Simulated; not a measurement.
# Ba: one candidate structure

Method: DFT PBEsol, scalar-relativistic, plane waves, PAW.

**1. The structure to begin with**

It takes space group Cmce (No. 64, orthorhombic). Conventional cell: a = 8.492 Å, b = 5.612 Å, c = 11.447 Å, α = 90.00°, β = 90.00°, γ = 90.00°. Around Ba (site symmetry m) lie 1 Ba at 3.16 Å.

Coordinates:

```
Ba
1.0
     4.24581   -2.80615    0.00000
     4.24581    2.80615    0.00000
     0.00000    0.00000   11.44700
Ba
4
Direct
  0.85000 0.15000 0.11700
  0.65000 0.35000 0.61700
  0.15000 0.85000 0.88300
  0.35000 0.65000 0.38300
```

(A quick probe on a coarse mesh, which set the mesh and smearing, is not shown.)

**3. Rough relaxation on the coarse mesh**

Contents of input.yaml:

```yaml
crystal:
  lattice:
    - [4.2458058561, -2.8061528711, 0.0]
    - [4.2458058561, 2.8061528711, 0.0]
    - [0.0, 0.0, 11.4469969049]
  atoms:
    - { symbol: Ba, position: [0.85, 0.15, 0.117] }
    - { symbol: Ba, position: [0.65, 0.35, 0.617] }
    - { symbol: Ba, position: [0.15, 0.85, 0.883] }
    - { symbol: Ba, position: [0.35, 0.65, 0.383] }
basis:
  ecutwfc: 420
kpoints:
  mp_grid: { grid: [4, 4, 2] }
hamiltonian:
  xc: pbesol
scf:
  occupations: { method: gaussian, width: 0.1 }
  lower_state_search: "off"
output:
  forces: true
  stress: true
  eigenvalues: true
relax:
  adjacent_minimum: "off"
  f_tol: 0.04
  max_steps: 70
  cell: { stress_tol: 0.4 }
```

Q: Estimate wall time and peak memory on 1 thread of an Arm CPU, shared host.

About 54 s, with a peak of 0.46 GiB.
